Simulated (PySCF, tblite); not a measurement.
# C₂H₈Br₂OSi₃: geometry, infrared bands and NMR shifts

What infrared bands and NMR shifts should C₂H₈Br₂OSi₃ (`Br[Si]1(Br)CC[SiH2][SiH2]O1`) show?

The runs use tblite 0.8.0 and PySCF 2.14.0, with density-fitted response routines of our own; the level of theory stands in each step. All values are computed, except where a source is named. Atoms count from 0, in the outputs and in this text.

## Step 1: The molecule as given

16 atoms, charge 0, multiplicity 1; geometry from: force field or distance geometry start.

Bonds of the start (Å): Br0–Si1 2.26, Si1–Br2 2.25, Si1–C3 1.85, C3–C4 1.53, C4–Si5 1.86, Si5–Si6 2.21, Si6–O7 1.69, O7–Si1 1.70, C3–H8 1.09, C3–H9 1.11, C4–H10 1.11, C4–H11 1.11, Si5–H12 1.49, Si5–H13 1.48, Si6–H14 1.47, Si6–H15 1.48.

## Step 2: Geometry optimisation with GFN2-xTB

What the job is given:

```
{"job": {"kind": "relax", "xc": "GFN2-xTB", "basis": "xTB"}, "charge": 0, "multiplicity": 1}
Br    -0.608300     1.424800     2.560000
Si    -0.825500     1.520000     0.316600
Br    -2.259900     3.113400    -0.349800
C     -1.332400    -0.093400    -0.435100
C     -0.804100    -1.194900     0.494200
Si     1.003900    -1.345500     0.089600
Si     1.703500     0.608300    -0.683200
O      0.703000     1.924200    -0.309200
H     -0.854900    -0.159300    -1.416900
H     -2.438000    -0.200500    -0.474600
H     -1.348300    -2.151200     0.364400
H     -0.860000    -0.794700     1.524700
H      1.730400    -1.632600     1.357000
H      1.293600    -2.461300    -0.838500
H      1.862800     0.597200    -2.143600
H      3.026600     0.854500    -0.066900
```

Run with:

```bash
$ OMP_NUM_THREADS=1 python probes_run.py task.json out
```

One launch serves the whole session: the jobs run in the order shown.

The program printed:

```text
step      E/eV     max force
  0    -705.61524    2.543
  1    -705.89333    1.164
  2    -706.01918    0.778
  3    -706.09738    0.785
  4    -706.21482    0.797
  5    -706.26686    0.599
  6    -706.31975    0.523
  7    -706.35362    0.478
  8    -706.39191    0.465
  9    -706.41810    0.426
 10    -706.43966    0.346
 11    -706.45783    0.370
 12    -706.47500    0.410
 13    -706.49120    0.299
 14    -706.50415    0.267
 15    -706.51319    0.228
 16    -706.52200    0.283
 17    -706.53082    0.241
 18    -706.53790    0.199
 19    -706.54399    0.179
 20    -706.54982    0.188
 21    -706.55545    0.218
 22    -706.56134    0.182
 23    -706.56765    0.185
 24    -706.57414    0.177
 25    -706.57981    0.179
 26    -706.58328    0.113
 27    -706.58505    0.105
 28    -706.58647    0.108
 29    -706.58816    0.102
 30    -706.59002    0.099
 31    -706.59159    0.091
 32    -706.59263    0.066
 33    -706.59338    0.064
 34    -706.59408    0.065
 35    -706.59478    0.082
 36    -706.59548    0.095
 37    -706.59617    0.078
 38    -706.59684    0.061
 39    -706.59744    0.069
 40    -706.59801    0.070
 41    -706.59855    0.070
 42    -706.59902    0.042
 43    -706.59941    0.041
 44    -706.59980    0.052
 45    -706.60031    0.072
 46    -706.60099    0.068
 47    -706.60171    0.059
 48    -706.60223    0.049
 49    -706.60259    0.046
 50    -706.60292    0.052
 51    -706.60330    0.047
 52    -706.60376    0.052
 53    -706.60427    0.055
 54    -706.60480    0.060
 55    -706.60537    0.066
 56    -706.60600    0.065
 57    -706.60663    0.055
 58    -706.60725    0.077
 59    -706.60787    0.063
 60    -706.60856    0.074
 61    -706.60938    0.081
 62    -706.61053    0.103
 63    -706.61217    0.115
 64    -706.61391    0.094
 65    -706.61503    0.073
 66    -706.61577    0.062
 67    -706.61663    0.080
 68    -706.61822    0.125
 69    -706.62116    0.187
 70    -706.62338    0.272
 71    -706.62841    0.142
 72    -706.63195    0.097
 73    -706.63443    0.083
 74    -706.63556    0.095
 75    -706.63833    0.100
 76    -706.63971    0.136
 77    -706.64160    0.102
 78    -706.64315    0.085
 79    -706.64531    0.083
 80    -706.64631    0.085
 81    -706.64726    0.080
 82    -706.64804    0.047
 83    -706.64844    0.049
 84    -706.64875    0.039
 85    -706.64905    0.040
 86    -706.64953    0.038
 87    -706.64990    0.044
 88    -706.65024    0.044
 89    -706.65045    0.030
 90    -706.65060    0.027
 91    -706.65072    0.026
 92    -706.65084    0.028
 93    -706.65100    0.029
 94    -706.65117    0.026
 95    -706.65133    0.028
 96    -706.65143    0.022
 97    -706.65149    0.016
 98    -706.65154    0.018
 99    -706.65164    0.022
100    -706.65178    0.027
101    -706.65194    0.025
102    -706.65204    0.021
103    -706.65209    0.015
104    -706.65214    0.018
105    -706.65223    0.025
106    -706.65239    0.033
107    -706.65260    0.036
108    -706.65282    0.035
109    -706.65299    0.041
110    -706.65316    0.042
111    -706.65342    0.038
112    -706.65380    0.054
113    -706.65420    0.047
114    -706.65447    0.031
115    -706.65461    0.028
116    -706.65469    0.030
117    -706.65480    0.034
118    -706.65498    0.042
119    -706.65532    0.064
120    -706.65577    0.065
121    -706.65617    0.046
122    -706.65615    0.081
123    -706.65658    0.025
124    -706.65666    0.020
125    -706.65672    0.017
126    -706.65675    0.013
127    -706.65680    0.014
128    -706.65685    0.016
129    -706.65689    0.018
130    -706.65694    0.023
131    -706.65698    0.022
132    -706.65701    0.013
133    -706.65703    0.011
134    -706.65705    0.011
135    -706.65708    0.015
136    -706.65710    0.016
137    -706.65713    0.012
138    -706.65715    0.011
139    -706.65717    0.009
```

Relaxation path: (not every step is listed)

```csv
step,energy from step 0 (eV),largest force (eV/Å)
0,0.0000,2.5434
1,-0.2781,1.1636
2,-0.4039,0.7779
3,-0.4821,0.7848
4,-0.5996,0.7968
5,-0.6516,0.5989
6,-0.7045,0.5230
7,-0.7384,0.4778
8,-0.7767,0.4654
20,-0.9346,0.1879
32,-0.9774,0.0656
44,-0.9846,0.0517
56,-0.9908,0.0652
68,-1.0030,0.1250
80,-1.0311,0.0851
92,-1.0356,0.0281
104,-1.0369,0.0178
116,-1.0394,0.0299
128,-1.0416,0.0163
134,-1.0418,0.0106
135,-1.0418,0.0146
136,-1.0419,0.0158
137,-1.0419,0.0124
138,-1.0419,0.0114
139,-1.0419,0.0094
```

Distances of close pairs at the start and the end, largest changes first:

```csv
bond,before (Å),after (Å),change (Å)
Si1–O7,1.700,1.600,-0.101
Si5–Si6,2.214,2.314,+0.100
C4–Si5,1.859,1.922,+0.063
Br0–Si1,2.256,2.211,-0.045
Si1–C3,1.851,1.891,+0.040
Si1–Br2,2.245,2.207,-0.038
Si6–O7,1.695,1.660,-0.035
Si5–H12,1.489,1.467,-0.021
```

The end geometry stands in the next job.

## Step 3: Vibrational analysis with GFN2-xTB

What the job is given:

```
{"job": {"kind": "ir", "xc": "GFN2-xTB", "basis": "xTB"}, "charge": 0, "multiplicity": 1}
Br    -1.036581     2.264465     2.159981
Si    -0.857398     1.549249     0.075734
Br    -1.898379     2.963748    -1.261053
C     -1.546043    -0.205563    -0.072053
C     -0.643385    -1.247803     0.598509
Si     1.069358    -1.453591    -0.249079
Si     2.023152     0.647326    -0.429270
O      0.691289     1.631692    -0.316538
H     -1.673709    -0.459682    -1.127365
H     -2.543981    -0.241701     0.374189
H     -1.164892    -2.208757     0.608657
H     -0.499620    -0.974227     1.648353
H      1.835499    -2.392697     0.578091
H      0.811047    -2.079963    -1.558446
H      2.569638     1.083575    -1.712718
H      2.856406     1.132872     0.671596
```

The program printed:

```text
mode    cm-1     km/mol
  1      26.2      0.34
  2      42.4      0.69
  3      82.8      8.41
  4      99.6      1.34
  5     128.1     15.09
  6     171.1      8.06
  7     184.6     22.59
  8     217.2      8.69
  9     238.9     10.93
 10     301.4      2.87
 11     350.6     41.58
 12     400.2     43.41
 13     445.9     26.11
 14     454.9      2.36
 15     500.5     99.42
 16     559.5     26.69
 17     610.9     74.13
 18     619.9    117.44
 19     623.4     46.19
 20     668.3    113.87
 21     706.7    686.74
 22     728.7     75.21
 23     766.2    162.60
 24     783.0    199.61
 25     794.5     55.32
 26     831.1     14.04
 27    1040.6    418.43
 28    1060.8     79.74
 29    1078.4     43.18
 30    1148.2      7.95
 31    1285.6      0.49
 32    1302.7     12.76
 33    1478.2      5.80
 34    1490.0      4.33
 35    2166.1    206.29
 36    2222.7    252.06
 37    2242.2    459.43
 38    2263.2    200.95
 39    2935.4     28.70
 40    2939.6     49.40
 41    2956.1     33.28
 42    2963.4      7.89
```

Which atoms move in the most intense modes:

```csv
cm⁻¹,km/mol,atoms
707,686.7,"H15 17 %, H14 16 %, Si6 15 %"
766,162.6,"H13 34 %, H12 29 %, H15 13 %, H14 12 %"
783,199.6,"H14 22 %, H15 22 %"
1041,418.4,"O7 64 %, Si1 17 %"
2166,206.3,H13 95 %
2223,252.1,H12 89 %
2242,459.4,H15 80 %
2263,200.9,"H14 86 %, H15 11 %"
```

## Step 4: NMR shieldings: PBE0/pcSseg-1

Same as in step 3 but for these lines:

```diff
@@ -1,2 +1,2 @@
-{"job": {"kind": "ir", "xc": "GFN2-xTB", "basis": "xTB"}, "charge": 0, "multiplicity": 1}
+{"job": {"kind": "nmr", "xc": "PBE0", "basis": "pcSseg-1"}, "charge": 0, "multiplicity": 1}
 Br    -1.036581     2.264465     2.159981
```

Level: GIAO PBE0/pcSseg-1 NMR shielding, non-relativistic, gas phase.

The program printed:

```text
coarse grid: 69216 points
cycle   1  E = -6171.3532302825  dE = -1.474e+00  |g| = 1.260e+00  |ddm| = 4.058e+00
cycle   2  E = -6171.1224020909  dE =  2.308e-01  |g| = 1.451e+00  |ddm| = 1.776e+00
cycle   3  E = -6171.4684885804  dE = -3.461e-01  |g| = 4.258e-01  |ddm| = 1.494e+00
cycle   4  E = -6171.4993418390  dE = -3.085e-02  |g| = 7.697e-02  |ddm| = 3.525e-01
cycle   5  E = -6171.5004169993  dE = -1.075e-03  |g| = 3.241e-02  |ddm| = 1.043e-01
cycle   6  E = -6171.5006890686  dE = -2.721e-04  |g| = 5.293e-03  |ddm| = 3.634e-02
cycle   7  E = -6171.5006931435  dE = -4.075e-06  |g| = 1.336e-03  |ddm| = 5.604e-03
final grid: 138528 points
cycle   8  E = -6171.5007159441  dE =  6.985e-08  |g| = 1.601e-03  |ddm| = 3.833e-03
cycle   9  E = -6171.5007155739  dE =  3.702e-07  |g| = 2.012e-03  |ddm| = 3.378e-03
cycle  10  E = -6171.5007165426  dE = -9.687e-07  |g| = 2.478e-04  |ddm| = 1.931e-03
cycle  11  E = -6171.5007165528  dE = -1.020e-08  |g| = 2.866e-05  |ddm| = 2.055e-04
cycle  12  E = -6171.5007165530  dE = -1.592e-10  |g| = 1.006e-05  |ddm| = 3.737e-05
converged SCF energy = -6171.5007165530

GIAO shielding tensors (ppm)
atom      isotropic    diamagn.    paramagn.     s11        s22        s33       span
  0 Br    2442.212    3125.550    -683.338   2128.704   2348.968   2848.964    720.261
  1 Si     332.916     876.304    -543.389    324.078    332.280    342.388     18.309
  2 Br    2389.141    3124.606    -735.466   2096.050   2236.248   2835.124    739.074
  3 C      161.872     255.544     -93.672    153.233    156.999    175.386     22.153
  4 C      181.528     252.775     -71.246    173.981    179.016    191.588     17.607
  5 Si     434.346     881.277    -446.931    410.941    419.343    472.754     61.813
  6 Si     365.781     878.875    -513.094    305.763    348.794    442.787    137.024
  7 O      259.018     401.758    -142.740    195.711    256.925    324.417    128.706
  8 H       30.364      32.385      -2.021     25.492     30.632     34.969      9.477
  9 H       30.074      30.052       0.022     25.562     29.159     35.501      9.939
 10 H       30.169      30.606      -0.437     24.058     27.787     38.663     14.605
 11 H       30.253      32.411      -2.157     25.062     30.764     34.934      9.871
 12 H       27.945      29.220      -1.275     24.405     25.043     34.386      9.981
 13 H       27.727      29.650      -1.923     24.513     25.141     33.528      9.015
 14 H       25.981      28.063      -2.083     21.767     24.465     31.710      9.943
 15 H       25.852      28.386      -2.534     21.697     24.414     31.445      9.748
```

Wall time 2.1 min (1 thread of Arm Neoverse N1, shared host); peak memory 1.1 GiB.

Shifts follow as δ = σ(reference) − σ, with reference shieldings (ppm) from runs at the same level and on the same kind of geometry: ¹H TMS 31.72, ¹³C TMS 186.9, ²⁹Si TMS 349.2, ¹⁷O H2O 336.1, ⁷⁹Br HBr 2622. The references are single molecules in the gas phase, so shifts against H2O, NH3, PH3, H3PO4 or CFCl3 are not on the usual liquid scales and can be off by tens of ppm. Atoms listed in one row are averaged.

```csv
atoms,environment,σ (ppm),δ (ppm),δ scaled to CDCl3
C3,sp3 CH2 bonded to Si,161.9,25.1,22.5
C4,sp3 CH2 bonded to Si,181.5,5.4,3.4
"H14, H15","hydrogen on a silicon bonded to O, Si, in a 6-membered ring",25.92,5.80,–
"H12, H13","hydrogen on a silicon bonded to C, Si, in a 6-membered ring",27.84,3.88,–
"H10, H11",hydrogen on an sp3 CH2 bonded to Si,30.21,1.51,1.52
"H8, H9",hydrogen on an sp3 CH2 bonded to Si,30.22,1.50,1.52
"Br0, Br2",bromine bonded to Si,2416,206,–
Si1,"silicon bonded to C, 2 Br, O, in a 6-membered ring",332.9,16.2,–
Si6,"silicon bonded to O, Si, 2 H, in a 6-membered ring",365.8,-16.6,–
Si5,"silicon bonded to C, Si, 2 H, in a 6-membered ring",434.3,-85.2,–
O7,"oxygen bonded to 2 Si, in a 6-membered ring",259.0,77.1,–
```

The scaled column applies a straight-line fit of computed shieldings to shifts measured in CDCl3, with any fitted terms for Cl, Br or S neighbours (root-mean-square error 0.16 ppm for H, 1.9 ppm for C).

The run also stored atomic charges by several schemes (e):

```csv
atoms,Mulliken,IAO,Hirshfeld,ESP fit
"Br0, Br2",-0.36,-0.25,-0.11,-0.06
Si1,1.27,1.12,0.38,0.01
C3,-0.55,-0.56,-0.16,-0.23
C4,-0.54,-0.51,-0.15,-0.10
Si5,0.26,0.41,0.25,0.27
Si6,0.60,0.72,0.33,0.46
O7,-0.73,-0.87,-0.31,-0.24
```

Mayer bond orders: Br0–Si1 0.92, Si1–Br2 0.94, Si1–C3 0.91, C3–C4 1.02, C4–Si5 0.91, Si5–Si6 0.91, Si6–O7 0.81, O7–Si1 1.03.

Ring of atoms Si1, C3, C4, Si5, Si6, O7: NICS(0) -1.4, NICS(1) -1.3, NICS(1)zz 4.6 ppm (means of both faces).

## Step 5: Results

| quantity | value |
| --- | --- |
| strongest single infrared mode (GFN2-xTB) | 707 cm⁻¹, 687 km/mol |
| zero-point energy (GFN2-xTB) | 59.9 kcal/mol |
| ¹³C shifts against TMS (PBE0/pcSseg-1) | 25.1, 5.4 ppm |
| ¹H shifts against TMS (PBE0/pcSseg-1, means over atoms taken as alike) | 5.80, 3.88, 1.51, 1.50 ppm |
| ⁷⁹Br shifts against HBr (PBE0/pcSseg-1, means over atoms taken as alike) | 206 ppm |
| ²⁹Si shifts against TMS (PBE0/pcSseg-1) | 16.2, -16.6, -85.2 ppm |
| ¹⁷O shifts against H2O (PBE0/pcSseg-1) | 77.1 ppm |

In words: The optimisation took 139 steps and gained 1.042 eV; among the close pairs (by a distance rule), Si1–O7 changed most, from 1.700 to 1.600 Å. All 42 modes are real, so the xTB geometry is a minimum. The strongest single mode, at 707 cm⁻¹, has its largest shares on H15, H14 and Si6 (the list is cut at 3 atoms). GFN2-xTB is a fitted tight-binding method: band positions and strengths are rough. Its intensities can rank the bands wrongly. At PBE0/pcSseg-1: The widest tensor belongs to Br0, Br2: span 730 ppm, with a paramagnetic part of -709 ppm. Spin-orbit coupling is left out, which matters for shieldings and couplings at and beside the heavy atoms.
